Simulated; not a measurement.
CH5BClN, SMILES NCBCl, a short molecular-dynamics run

Program: the program's Python interface.

Interactive session:
```pycon
>>> import dft
>>> import numpy as np
>>> BASIS = "6-31G"
>>> XC = "PBE0"
>>> N_STEPS = 30
>>> TEMPERATURE_K = 500
>>> geometry_ang = [
...     ("N", (-0.7299, 0.977, -0.1114)),
...     ("C", (0.0173, -0.0074, 0.5354)),
...     ("B", (0.5605, -1.0269, -0.5527)),
...     ("Cl", (-0.4842, -2.0211, -1.5762)),
...     ("H", (-0.1298, 1.6524, -0.6612)),
...     ("H", (-1.2272, 1.6177, 0.621)),
...     ("H", (0.8914, 0.4652, 1.0936)),
...     ("H", (-0.5737, -0.5493, 1.249)),
...     ("H", (1.764, -1.1538, -0.6146)),
... ]
>>> mol = dft.Crystal.molecule()
>>> for symbol, xyz in geometry_ang:
...     mol = mol.atom(symbol, xyz)
...
>>> job = (
...     mol.calculation()
...     .basis(gaussian=BASIS)
...     .functional(XC)
...     .md("nvt_nose_hoover", timestep=0.5, steps=N_STEPS, temperature=TEMPERATURE_K, initial_velocities="maxwell_boltzmann", seed=61, thermostat_time=20)
... )
>>> frames = []
>>> job.session().plan().execute(on_event=lambda e: frames.append(e["data"]) if e["event"] == "md_step" else None)
<dft.RunOutcome object at 0x...>
>>> print("t (fs)   E_pot (eV)      E_kin (eV)   T (K)   d(0-1) (A)")
t (fs)   E_pot (eV)      E_kin (eV)   T (K)   d(0-1) (A)
>>> for f in frames[::2]:
...     xyz = np.array(f["positions_ang"])
...     print(f"{f['time_fs']:6.2f} {f['lagrangian_ev']:14.5f} {f['e_kin_ev']:10.5f} {f['temperature_k']:8.1f} {np.linalg.norm(xyz[0] - xyz[1]):9.4f}")
...
  0.00   -15797.30315    0.45241    500.0    1.3949
  1.00   -15797.40031    0.54784    605.5    1.3870
  2.00   -15797.44590    0.59176    654.0    1.3841
  3.00   -15797.39704    0.54359    600.8    1.3852
  4.00   -15797.37903    0.52574    581.0    1.3893
  5.00   -15797.49254    0.63350    700.1    1.3955
  6.00   -15797.58107    0.71522    790.5    1.4039
  7.00   -15797.52003    0.64947    717.8    1.4153
  8.00   -15797.40669    0.53148    587.4    1.4300
  9.00   -15797.37713    0.49560    547.7    1.4478
 10.00   -15797.44909    0.55832    617.1    1.4678
 11.00   -15797.51044    0.60854    672.6    1.4886
 12.00   -15797.45823    0.54750    605.1    1.5081
 13.00   -15797.37601    0.45839    506.6    1.5244
 14.00   -15797.39328    0.46468    513.6    1.5362
 15.00   -15797.41759    0.47772    528.0    1.5439
>>> kept = np.array([f["conserved_ev"] for f in frames])
>>> print(f"conserved energy moves by at most {1000 * np.ptp(kept):.3f} meV")
conserved energy moves by at most 5.251 meV
```

What to keep in mind:
- Total energies depend on the basis set; only differences at equal settings carry meaning.
- The trajectory is only some femtoseconds long, so its temperature is not equilibrated; where the script doesn't relax first, it starts from a rough generated geometry.
- The temperature counts the internal degrees of freedom alone.
- Timing: 100 s on 1 thread of Arm Neoverse N1, on a shared host, peak memory 0.19 GiB.

(Lines on the test bed's own set-up are left out of the output.)
